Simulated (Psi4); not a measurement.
# C2H2BF (SMILES C#CBF) at PBE/def2-TZVP (sweep point 6)

Aim: the vertical ionisation energy of C2H2BF at PBE/def2-TZVP (sweep point 6), from 2 runs. 

Program for the calculation: Psi4 1.11.

4 further runs of the same task are left out: 4 set aside as unsound or not needed.

### 1 Starting point

C2H2BF: 6 atoms, total charge 0, spin state singlet. As SMILES, `C#CBF`. The coordinates come from a PBE0-D4/def2-TZVP relaxation.

Bond lengths: C1–C2 1.206 Å, C2–B3 1.520 Å, B3–F4 1.320 Å, C1–H5 1.066 Å, B3–H6 1.195 Å. Angles: C1–C2–B3 177.2°, C2–B3–F4 119.6°, C2–C1–H5 179.5°, C2–B3–H6 122.2°, F4–B3–H6 118.2°.

### 2 A single-point energy at PBE/def2-TZVP (sweep point 6)

job.py

```python
import psi4

psi4.set_memory(1600000000)
psi4.set_num_threads(1)
psi4.core.set_output_file('c2h2bf.out', False)

geom = psi4.geometry("""
0 1
C     -0.021100     0.988400    -1.258500
C      0.000900     0.222400    -0.327200
B      0.026000    -0.684600     0.891800
F      0.064900    -1.994400     0.729000
H     -0.040400     1.658500    -2.087600
H      0.011700    -0.254300     2.006400
symmetry c1
""")

psi4.set_options({
    'reference': 'rks',
    'puream': True,
    'scf_type': 'pk',
    'dft_radial_points': 99,
    'dft_spherical_points': 590,
})

result, w = psi4.energy("pbe/def2-TZVP", return_wfn=True)
print(f'pbe/def2-TZVP energy: {result:.10f} Eh')
```

Launch:

```console
python job.py
```

c2h2bf.out:

```text
[...]
  Running in c1 symmetry.
[...]
  Nuclear repulsion =   82.590252321099513
[...]
  Multiplicity = 1
[...]
  Nalpha       = 14
  Nbeta        = 14
[...]
    Number of basis functions: 136
[...]
   @RKS iter   1:  -201.59744675730514   -4.25212e-01   5.91478e-03 ADIIS/DIIS
[...]
   @RKS iter   9:  -201.93203691666309   -1.92925e-07   7.72357e-07 DIIS
[...]
    Orbital Energies [Eh]
    ---------------------
    Doubly Occupied:
       1A    -24.274979     2A     -9.910727     3A     -9.889283
       4A     -6.571473     5A     -1.122151     6A     -0.697352
       7A     -0.538725     8A     -0.493756     9A     -0.442945
      10A     -0.420974    11A     -0.411866    12A     -0.309143
      13A     -0.285494    14A     -0.271225
[...]
  @RKS Final Energy:  -201.93203691666309
   => Energetics <=
    Nuclear Repulsion Energy =             82.5902523210995128
    One-Electron Energy =                -439.2959874177098527
    Two-Electron Energy =                 180.6022878066945623
    DFT Exchange-Correlation Energy =     -25.8285896267473163
    Empirical Dispersion Energy =           0.0000000000000000
    VV10 Nonlocal Energy =                  0.0000000000000000
    Total Energy =                       -201.9320369166630940
[...]
 Multipole Moments:
 ------------------------------------------------------------------------------------
     Multipole            Electronic (a.u.)      Nuclear  (a.u.)        Total (a.u.)
 ------------------------------------------------------------------------------------
 L = 1.  Multiply by 2.5417464519 to convert [e a0] to [Debye]
 Dipole X            :          0.0971177           -0.1124325           -0.0153148
 Dipole Y            :         -3.3165873            3.8390780            0.5224907
 Dipole Z            :          1.3110119           -1.6125021           -0.3014902
 Magnitude           :                                                    0.6034298
[...]
```

On the terminal:

```text
pbe/def2-TZVP energy: -201.9320369167 Eh
```

Run time: 15 s. Hardware: 1 thread of AMD EPYC 9R45 (Zen 5), shared host; peak memory 0.98 GiB.

### 3 The doublet cation

c2h2bf.py

```python
import psi4

psi4.set_memory(1600000000)
psi4.set_num_threads(1)
psi4.core.set_output_file('output.dat', False)

m = psi4.geometry("""
1 2
C     -0.021100     0.988400    -1.258500
C      0.000900     0.222400    -0.327200
B      0.026000    -0.684600     0.891800
F      0.064900    -1.994400     0.729000
H     -0.040400     1.658500    -2.087600
H      0.011700    -0.254300     2.006400
symmetry c1
""")

options = {'basis': 'def2-TZVP', 'reference': 'uks', 'puream': True, 'scf_type': 'pk', 'dft_radial_points': 99, 'dft_spherical_points': 590, 'maxiter': 150}
psi4.set_options(options)

energy_value = psi4.energy("PBE")
print(f'PBE energy: {energy_value:.10f} Eh')
```

Launch:

```console
python c2h2bf.py
```

output.dat:

```text
[...]
  Running in c1 symmetry.
[...]
  Nuclear repulsion =   82.590252321099513
[...]
  Multiplicity = 2
[...]
  Nalpha       = 14
  Nbeta        = 13
[...]
    Number of basis functions: 136
[...]
   @UKS iter   1:  -201.15797168226524    1.42630e-02   5.64790e-03 ADIIS/DIIS
[...]
   @UKS iter  13:  -201.52783167892761   -2.90088e-08   4.39005e-07 DIIS
[...]
   @S^2 Observed:                7.529072645E-01
[...]
    Orbital Energies [Eh]
    ---------------------
    Alpha Occupied:
       1A    -24.516746     2A    -10.231335     3A    -10.209555
       4A     -6.837596     5A     -1.356728     6A     -1.016099
       7A     -0.809459     8A     -0.753602     9A     -0.702298
      10A     -0.672578    11A     -0.641022    12A     -0.588336
      13A     -0.571520    14A     -0.564802
    Alpha Virtual:
      15A     -0.360063    16A     -0.316918    17A     -0.208831
      18A     -0.158914    19A     -0.146151    20A     -0.128074
      21A     -0.100305    22A     -0.070627    23A     -0.061203
      24A     -0.030406    25A     -0.013814    26A      0.008728
[...]
  @UKS Final Energy:  -201.52783167892761
   => Energetics <=
    Nuclear Repulsion Energy =             82.5902523210995128
    One-Electron Energy =                -431.7364723081304874
    Two-Electron Energy =                 173.1232509068861987
    DFT Exchange-Correlation Energy =     -25.5048625987828466
    Empirical Dispersion Energy =           0.0000000000000000
    VV10 Nonlocal Energy =                  0.0000000000000000
    Total Energy =                       -201.5278316789276118
[...]
 Multipole Moments:
 ------------------------------------------------------------------------------------
     Multipole            Electronic (a.u.)      Nuclear  (a.u.)        Total (a.u.)
 ------------------------------------------------------------------------------------
 L = 1.  Multiply by 2.5417464519 to convert [e a0] to [Debye]
 Dipole X            :          0.0590543           -0.1124325           -0.0533782
 Dipole Y            :         -2.0183332            3.8390780            1.8207448
 Dipole Z            :          0.9490093           -1.6125021           -0.6634928
 Magnitude           :                                                    1.9386035
[...]
```

Standard output:

```text
PBE energy: -201.5278316789 Eh
```

Wall time 28 s (1 thread of AMD EPYC 9R45 (Zen 5), shared host); peak memory 0.98 GiB.

### 4 Summary of results

Level: PBE/def2-TZVP (sweep point 6).

| quantity | value |
| --- | --- |
| singlet C2H2BF: total energy | -201.93204 Eh |
| singlet C2H2BF: dipole moment | 1.53 D |
| singlet C2H2BF: HOMO energy | -7.38 eV |
| singlet C2H2BF: LUMO energy | -2.85 eV |
| singlet C2H2BF: HOMO–LUMO gap | 4.53 eV |
| doublet cation: total energy | -201.52783 Eh |
| doublet cation: HOMO energy (highest over α and β) | -15.07 eV |
| doublet cation: LUMO energy (lowest over α and β) | -14.54 eV |
| doublet cation: ⟨S²⟩ | 0.753 |
| vertical ionisation energy (to the doublet cation) | 10.999 eV |

What this shows: The vertical ionisation energy comes to 11.00 eV (254 kcal/mol). −ε(HOMO) before ionisation, 7.38 eV, is 3.62 eV below this ionisation energy.
